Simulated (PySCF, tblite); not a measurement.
**C6H3F4S+: geometry, infrared bands and NMR shifts**

What infrared bands and NMR shifts should C6H3F4S+ (`Fc1cccc(C(F)(F)F)[s+]1`) show?

Programs: tblite 0.8.0 and PySCF 2.14.0, with density-fitted response routines of our own. Each step states its level of theory. These are calculated values for one molecule in the gas phase, unless marked as measured. Atoms count from 0, in the outputs and in this text.

## 1. The starting structure

14 atoms, charge 1, multiplicity 1; geometry from: force field or distance geometry start.

Bonds of the start (Å): F0–C1 1.35, C1–C2 1.37, C2–C3 1.36, C3–C4 1.37, C4–C5 1.37, C5–C6 1.48, C6–F7 1.41, C6–F8 1.40, C6–F9 1.37, C5–S10 1.72, S10–C1 1.72, C2–H11 1.10, C3–H12 1.10, C4–H13 1.11.

## 2. Optimising the geometry with GFN2-xTB

Job settings and geometry (Å):

```
{"job": {"kind": "relax", "xc": "GFN2-xTB", "basis": "xTB"}, "charge": 1, "multiplicity": 1}
F     -2.731600    -2.199700    -0.020500
C     -1.785700    -1.235100    -0.031500
C     -2.078700     0.099900    -0.085500
C     -1.189400     1.125300    -0.104300
C      0.173300     0.994500    -0.030500
C      0.850100    -0.193900     0.034700
C      2.329400    -0.297000     0.095000
F      2.836900     0.174000     1.317900
F      2.756500    -1.624900     0.027100
F      2.924700     0.374300    -0.944400
S     -0.109100    -1.622400     0.057100
H     -3.155100     0.341000    -0.138300
H     -1.597000     2.142200    -0.143400
H      0.775100     1.921300    -0.055600
```

On the command line:

```console
> OMP_NUM_THREADS=1 python probes_run.py task.json out
```

This one command runs all jobs of the session in turn.

Output:

```text
step      E/eV     max force
  0    -980.13753    2.817
  1    -980.57180    1.257
  2    -980.68421    1.064
  3    -980.74610    0.975
  4    -980.79931    0.436
  5    -980.81563    0.453
  6    -980.84021    0.360
  7    -980.85386    0.265
  8    -980.85932    0.186
  9    -980.86178    0.168
 10    -980.86420    0.185
 11    -980.86611    0.134
 12    -980.86694    0.064
 13    -980.86726    0.049
 14    -980.86751    0.042
 15    -980.86771    0.036
 16    -980.86780    0.019
 17    -980.86783    0.015
 18    -980.86786    0.016
 19    -980.86790    0.018
 20    -980.86792    0.014
 21    -980.86794    0.012
 22    -980.86796    0.011
 23    -980.86798    0.015
 24    -980.86801    0.017
 25    -980.86803    0.013
 26    -980.86805    0.011
 27    -980.86807    0.008
```

Relaxation path:

| step | energy from step 0 (eV) | largest force (eV/Å) |
| --- | --- | --- |
| 0 | 0.0000 | 2.8166 |
| 1 | -0.4343 | 1.2572 |
| 2 | -0.5467 | 1.0640 |
| 3 | -0.6086 | 0.9752 |
| 4 | -0.6618 | 0.4362 |
| 5 | -0.6781 | 0.4534 |
| 6 | -0.7027 | 0.3601 |
| 7 | -0.7163 | 0.2649 |
| 8 | -0.7218 | 0.1856 |
| 9 | -0.7242 | 0.1681 |
| 10 | -0.7267 | 0.1847 |
| 11 | -0.7286 | 0.1340 |
| 12 | -0.7294 | 0.0643 |
| 13 | -0.7297 | 0.0495 |
| 14 | -0.7300 | 0.0423 |
| 15 | -0.7302 | 0.0360 |
| 16 | -0.7303 | 0.0192 |
| 17 | -0.7303 | 0.0153 |
| 18 | -0.7303 | 0.0164 |
| 19 | -0.7304 | 0.0175 |
| 20 | -0.7304 | 0.0136 |
| 21 | -0.7304 | 0.0119 |
| 22 | -0.7304 | 0.0115 |
| 23 | -0.7305 | 0.0152 |
| 24 | -0.7305 | 0.0175 |
| 25 | -0.7305 | 0.0128 |
| 26 | -0.7305 | 0.0110 |
| 27 | -0.7305 | 0.0077 |

Close pairs (by a distance rule), those that changed most:

| bond | before (Å) | after (Å) | change (Å) |
| --- | --- | --- | --- |
| C6–F7 | 1.405 | 1.329 | -0.077 |
| C6–F8 | 1.397 | 1.331 | -0.065 |
| C6–F9 | 1.373 | 1.327 | -0.047 |
| C5–C6 | 1.484 | 1.530 | +0.046 |
| F0–C1 | 1.351 | 1.308 | -0.043 |
| C2–C3 | 1.357 | 1.385 | +0.028 |
| C3–C4 | 1.371 | 1.397 | +0.026 |
| C4–H13 | 1.105 | 1.084 | -0.021 |

The next job starts from the end point, and lists it.

## 3. Harmonic vibrations with GFN2-xTB

Job settings and geometry (Å):

```
{"job": {"kind": "ir", "xc": "GFN2-xTB", "basis": "xTB"}, "charge": 1, "multiplicity": 1}
F     -2.545569    -2.159927    -0.015085
C     -1.672924    -1.185367    -0.021033
C     -2.096315     0.126374    -0.088762
C     -1.207890     1.189266    -0.095871
C      0.177190     1.013591    -0.036800
C      0.769407    -0.222813     0.031171
C      2.294281    -0.330774     0.101610
F      2.741139     0.165672     1.250023
F      2.673364    -1.604075     0.019289
F      2.858417     0.344063    -0.891350
S     -0.046676    -1.723564     0.059631
H     -3.164217     0.304442    -0.137073
H     -1.600147     2.195648    -0.149793
H      0.819263     1.886990    -0.048123
```

Output:

```text
mode    cm-1     km/mol
  1       7.5      1.03
  2      87.0      4.01
  3     129.3      5.94
  4     161.4      2.13
  5     239.3      0.12
  6     262.5     12.60
  7     315.3      9.50
  8     377.7      1.27
  9     378.7      2.11
 10     414.9      6.83
 11     450.9      4.59
 12     505.6      5.38
 13     554.6      2.70
 14     556.2     25.64
 15     618.0     12.33
 16     681.6     20.12
 17     691.0      4.16
 18     787.1      8.67
 19     812.8     74.83
 20     910.3      0.77
 21     935.1      0.65
 22     956.4     45.79
 23    1068.2     24.51
 24    1094.4    277.44
 25    1102.5    145.36
 26    1121.3    156.49
 27    1173.2    222.94
 28    1201.0     26.47
 29    1226.3     43.88
 30    1298.6     23.01
 31    1406.7    116.09
 32    1478.9      4.58
 33    1549.3     73.26
 34    3053.7     33.05
 35    3059.7     38.96
 36    3086.1     50.18
```

The strongest bands and the atoms that carry them (share of the mass-weighted mode):

```csv
cm⁻¹,km/mol,atoms
813,74.8,"H12 27 %, H11 25 %, H13 25 %"
1094,277.4,"C6 71 %, F7 17 %"
1102,145.4,"C6 49 %, F8 15 %, H12 11 %"
1121,156.5,"C6 54 %, F9 11 %"
1173,222.9,"H12 32 %, C6 20 %, C5 18 %"
1407,116.1,"C1 24 %, C2 22 %, C4 22 %, C5 18 %"
1549,73.3,"C2 28 %, C4 27 %, C5 19 %, C1 14 %"
3086,50.2,H12 87 %
```

## 4. NMR shieldings: PBE0/pcSseg-1

Settings changed since step 3:

```diff
@@ -1,2 +1,2 @@
-{"job": {"kind": "ir", "xc": "GFN2-xTB", "basis": "xTB"}, "charge": 1, "multiplicity": 1}
+{"job": {"kind": "nmr", "xc": "PBE0", "basis": "pcSseg-1"}, "charge": 1, "multiplicity": 1}
 F     -2.545569    -2.159927    -0.015085
```

Method: GIAO PBE0/pcSseg-1 NMR shielding, non-relativistic, gas phase.

Output:

```text
coarse grid: 14344 points
cycle   1  E = -1026.5532729821  dE =  2.571e+00  |g| = 1.041e+00  |ddm| = 3.916e+00
cycle   2  E = -1026.2626585286  dE =  2.906e-01  |g| = 1.690e+00  |ddm| = 1.813e+00
cycle   3  E = -1026.7500561776  dE = -4.874e-01  |g| = 1.439e-01  |ddm| = 1.170e+00
cycle   4  E = -1026.7529065849  dE = -2.850e-03  |g| = 9.435e-02  |ddm| = 1.994e-01
cycle   5  E = -1026.7552369364  dE = -2.330e-03  |g| = 2.191e-02  |ddm| = 9.892e-02
cycle   6  E = -1026.7553285414  dE = -9.161e-05  |g| = 8.768e-03  |ddm| = 2.500e-02
cycle   7  E = -1026.7553459044  dE = -1.736e-05  |g| = 1.867e-03  |ddm| = 8.147e-03
cycle   8  E = -1026.7553466547  dE = -7.503e-07  |g| = 8.572e-04  |ddm| = 2.648e-03
final grid: 141528 points
cycle   9  E = -1026.8463282067  dE = -3.885e-05  |g| = 1.027e-02  |ddm| = 3.758e-02
cycle  10  E = -1026.8462845086  dE =  4.370e-05  |g| = 1.658e-02  |ddm| = 2.749e-02
cycle  11  E = -1026.8463537853  dE = -6.928e-05  |g| = 1.423e-03  |ddm| = 1.883e-02
cycle  12  E = -1026.8463542754  dE = -4.901e-07  |g| = 5.235e-04  |ddm| = 1.871e-03
cycle  13  E = -1026.8463543409  dE = -6.558e-08  |g| = 1.209e-04  |ddm| = 5.543e-04
cycle  14  E = -1026.8463543432  dE = -2.297e-09  |g| = 6.860e-05  |ddm| = 1.532e-04
cycle  15  E = -1026.8463543443  dE = -1.030e-09  |g| = 1.580e-05  |ddm| = 6.492e-05
cycle  16  E = -1026.8463543443  dE = -6.366e-11  |g| = 5.469e-06  |ddm| = 1.913e-05
converged SCF energy = -1026.8463543443

GIAO shielding tensors (ppm)
atom      isotropic    diamagn.    paramagn.     s11        s22        s33       span
  0 F      185.222     470.249    -285.027     62.665    137.260    355.741    293.076
  1 C      -14.593     259.019    -273.611   -126.239      3.804     78.658    204.897
  2 C       53.659     256.078    -202.419    -34.323     23.739    171.561    205.884
  3 C       18.740     255.997    -237.257    -91.162    -28.597    175.977    267.140
  4 C       45.812     253.054    -207.243    -60.002     10.711    186.726    246.728
  5 C       14.136     270.471    -256.335    -84.978     -6.024    133.411    218.389
  6 C       59.085     239.215    -180.130     43.953     64.382     68.921     24.968
  7 F      227.861     471.286    -243.425    161.066    212.572    309.945    148.878
  8 F      260.668     470.415    -209.747    196.503    246.520    338.979    142.476
  9 F      235.070     471.782    -236.712    173.228    212.998    318.983    145.755
 10 S      179.511    1054.954    -875.444    -62.771     67.250    534.053    596.825
 11 H       22.737      26.957      -4.220     18.589     23.451     26.170      7.581
 12 H       22.021      28.524      -6.504     18.679     21.731     25.652      6.973
 13 H       22.373      30.116      -7.743     18.120     21.138     27.861      9.742
```

Wall time 82 s (1 thread of Arm Neoverse N1, shared host); peak memory 1 GiB.

The references, computed at this level on geometries of the same kind, shield at (ppm): 1H TMS 31.72, 13C TMS 186.9, 19F CFCl3 170.9, 33S CS2 504. Their shielding less the atom's gives the shift. The references are single molecules in the gas phase. Atoms listed in one row are averaged.

```csv
atoms,environment,σ (ppm),δ (ppm)
C1,aromatic carbon bearing fluorine,-14.6,201.5
C5,substituted aromatic carbon next to the ring sulfur,14.1,172.8
C3,aromatic CH,18.7,168.2
C4,aromatic CH,45.8,141.1
C2,aromatic CH,53.7,133.3
C6,CF3 carbon,59.1,127.8
H12,hydrogen on an aromatic CH,22.02,9.70
H13,hydrogen on an aromatic CH,22.37,9.34
H11,hydrogen on an aromatic CH,22.74,8.98
F0,aryl fluorine,185.2,-14.3
"F7, F8, F9",fluorine of a CF3 group,241.2,-70.3
S10,aromatic ring sulfur,180,324
```

Charges from the same density, by scheme (e):

```
     atoms  Mulliken    IAO  Hirshfeld  ESP fit
        F0     -0.17  -0.17       0.01    -0.05
        C1      0.20   0.24       0.16     0.35
        C2     -0.04  -0.15       0.00    -0.29
        C3     -0.02  -0.03       0.07     0.12
        C4      0.16  -0.11       0.01    -0.14
        C5     -0.61  -0.14       0.01    -0.09
        C6      0.96   0.82       0.27     0.57
F7, F8, F9     -0.23  -0.25      -0.06    -0.13
       S10      0.64   0.60       0.33     0.31
```

Mayer bond orders: F0–C1 1.01, C1–C2 1.38, C2–C3 1.42, C3–C4 1.36, C4–C5 1.40, C5–C6 0.94, C6–F7 1.04, C6–F8 1.01, C6–F9 1.05, C5–S10 1.25, S10–C1 1.22.

Ring of atoms C1, C2, C3, C4, C5, S10: NICS(0) -8.8, NICS(1) -10.4, NICS(1)zz -23.2 ppm.

Orbitals, density, ELF and potential are computed afterwards from the orbital file.

Frontier orbitals at PBE0/pcSseg-1, with the share of their density that lies nearest to each atom:

```csv
orbital,energy (eV),lies on
HOMO,-13.96,"C1, C4, C5 about 20 % each; C2 15 %; F0 11 %"
LUMO,-8.65,"S10 24 %; C3, C5 about 21 % each; C1 16 %"
```

ELF in a plane through or near 12 of the atoms.

Ten even steps from '0' (0.00) to '9' (1.00):
```
0000000000000000000000000000
0000000000000000000000000000
0000000000000000000000000000
0000000000000000154100000000
0000000000699400899910000000
0000000001999801999920000000
0000000000799945799500000000
0000000000178258335102310000
0000000111047348378599991000
0000001344657842475399993000
0000002393925520274489981000
0000003545767853468622210000
0000368674026117851422000000
0000268577034665847787400000
0000025664059656127478400000
0000001120059995028875200000
0000000000025651003321000000
0000000000001110000000000000
0000000000000000000000000000
0000000000000000000000000000
```
The map spans 11.5 Å across and 9.6 Å up, centred on the molecule. Atoms in the plane (x, y in Å): F0 (2.5, -2.2), C1 (1.6, -1.2), C2 (2.1, 0.1), C3 (1.2, 1.2), C4 (-0.2, 1.0), C5 (-0.8, -0.2), C6 (-2.3, -0.3), F8 (-2.7, -1.5), S10 (0.0, -1.7), H11 (3.2, 0.2), H12 (1.6, 2.2), H13 (-0.8, 1.9).

log10 of the density (e/Å³) in the same plane.

Values, 10 rows by 14 columns:
```
-4.0 -4.0 -4.0 -4.0 -4.0 -4.0 -4.0 -4.0 -4.0 -4.0 -4.0 -4.0 -4.0 -4.0
-4.0 -4.0 -4.0 -4.0 -4.0 -3.8 -3.5 -3.6 -3.1 -3.1 -3.9 -4.0 -4.0 -4.0
-4.0 -4.0 -4.0 -4.0 -3.4 -1.9 -1.3 -1.8 -1.1 -1.0 -2.3 -3.7 -4.0 -4.0
-4.0 -4.0 -3.2 -2.1 -2.0 -1.0  0.3 -0.2  0.1 -0.1 -1.7 -2.5 -3.7 -4.0
-4.0 -3.9 -1.8 -0.7 -0.5 -0.8  0.2  0.2  0.2  0.2 -0.2 -0.8 -2.4 -4.0
-4.0 -3.8 -1.9 -0.4  1.8  0.2  1.1 -0.5 -0.5  0.4 -0.1 -0.8 -2.4 -4.0
-4.0 -3.8 -1.4  0.5  0.7 -0.7  0.0  0.5  0.2  0.3 -0.5 -1.5 -3.2 -4.0
-4.0 -4.0 -1.9 -0.6 -0.4 -1.2 -0.2  0.1 -0.7  0.5  0.8 -0.9 -3.1 -4.0
-4.0 -4.0 -4.0 -2.9 -2.7 -2.4 -1.6 -1.5 -2.0 -1.2 -1.2 -2.1 -4.0 -4.0
-4.0 -4.0 -4.0 -4.0 -4.0 -4.0 -3.3 -3.2 -3.7 -3.9 -4.0 -4.0 -4.0 -4.0
```
The map spans 11.5 Å across and 9.6 Å up, centred on the molecule. Atoms in the plane (x, y in Å): F0 (2.5, -2.2), C1 (1.6, -1.2), C2 (2.1, 0.1), C3 (1.2, 1.2), C4 (-0.2, 1.0), C5 (-0.8, -0.2), C6 (-2.3, -0.3), F8 (-2.7, -1.5), S10 (0.0, -1.7), H11 (3.2, 0.2), H12 (1.6, 2.2), H13 (-0.8, 1.9).

On the surface of density 0.002 e/bohr³ the electrostatic potential runs from 2.71 V near F7 to 5.76 V near C1.

## 5. Outcome

```
                                 quantity                                         value
strongest single infrared mode (GFN2-xTB)                         1094 cm⁻¹, 277 km/mol
             zero-point energy (GFN2-xTB)                                 48.3 kcal/mol
   13C shifts against TMS (PBE0/pcSseg-1)  201.5, 172.8, 168.2, 141.1, 133.3, 127.8 ppm
    1H shifts against TMS (PBE0/pcSseg-1)                          9.70, 9.34, 8.98 ppm
 19F shifts against CFCl3 (PBE0/pcSseg-1)                              -14.3, -70.3 ppm
   33S shifts against CS2 (PBE0/pcSseg-1)                                       324 ppm
```

What this shows: Over 27 steps the energy fell by 0.731 eV; of the bonded pairs, C6–F7 changed most, 1.405 to 1.329 Å. No mode is imaginary among the 36: a minimum at this level. The strongest single mode, at 1094 cm⁻¹, moves mainly C6. GFN2-xTB is a fitted tight-binding method: band positions and strengths are rough. Its intensities can rank the bands wrongly. At PBE0/pcSseg-1: Shielding is most anisotropic at S10 (span 597 ppm, paramagnetic term -875 ppm). NICS(1)zz of -23 ppm above the planar ring from C1 marks a diatropic (aromatic) ring current. By nearest atom (PBE0/pcSseg-1), the HOMO sits on C1, C4, C5 about 20 % each; C2 15 % and the LUMO on S10 24 %; C3, C5 about 21 % each.
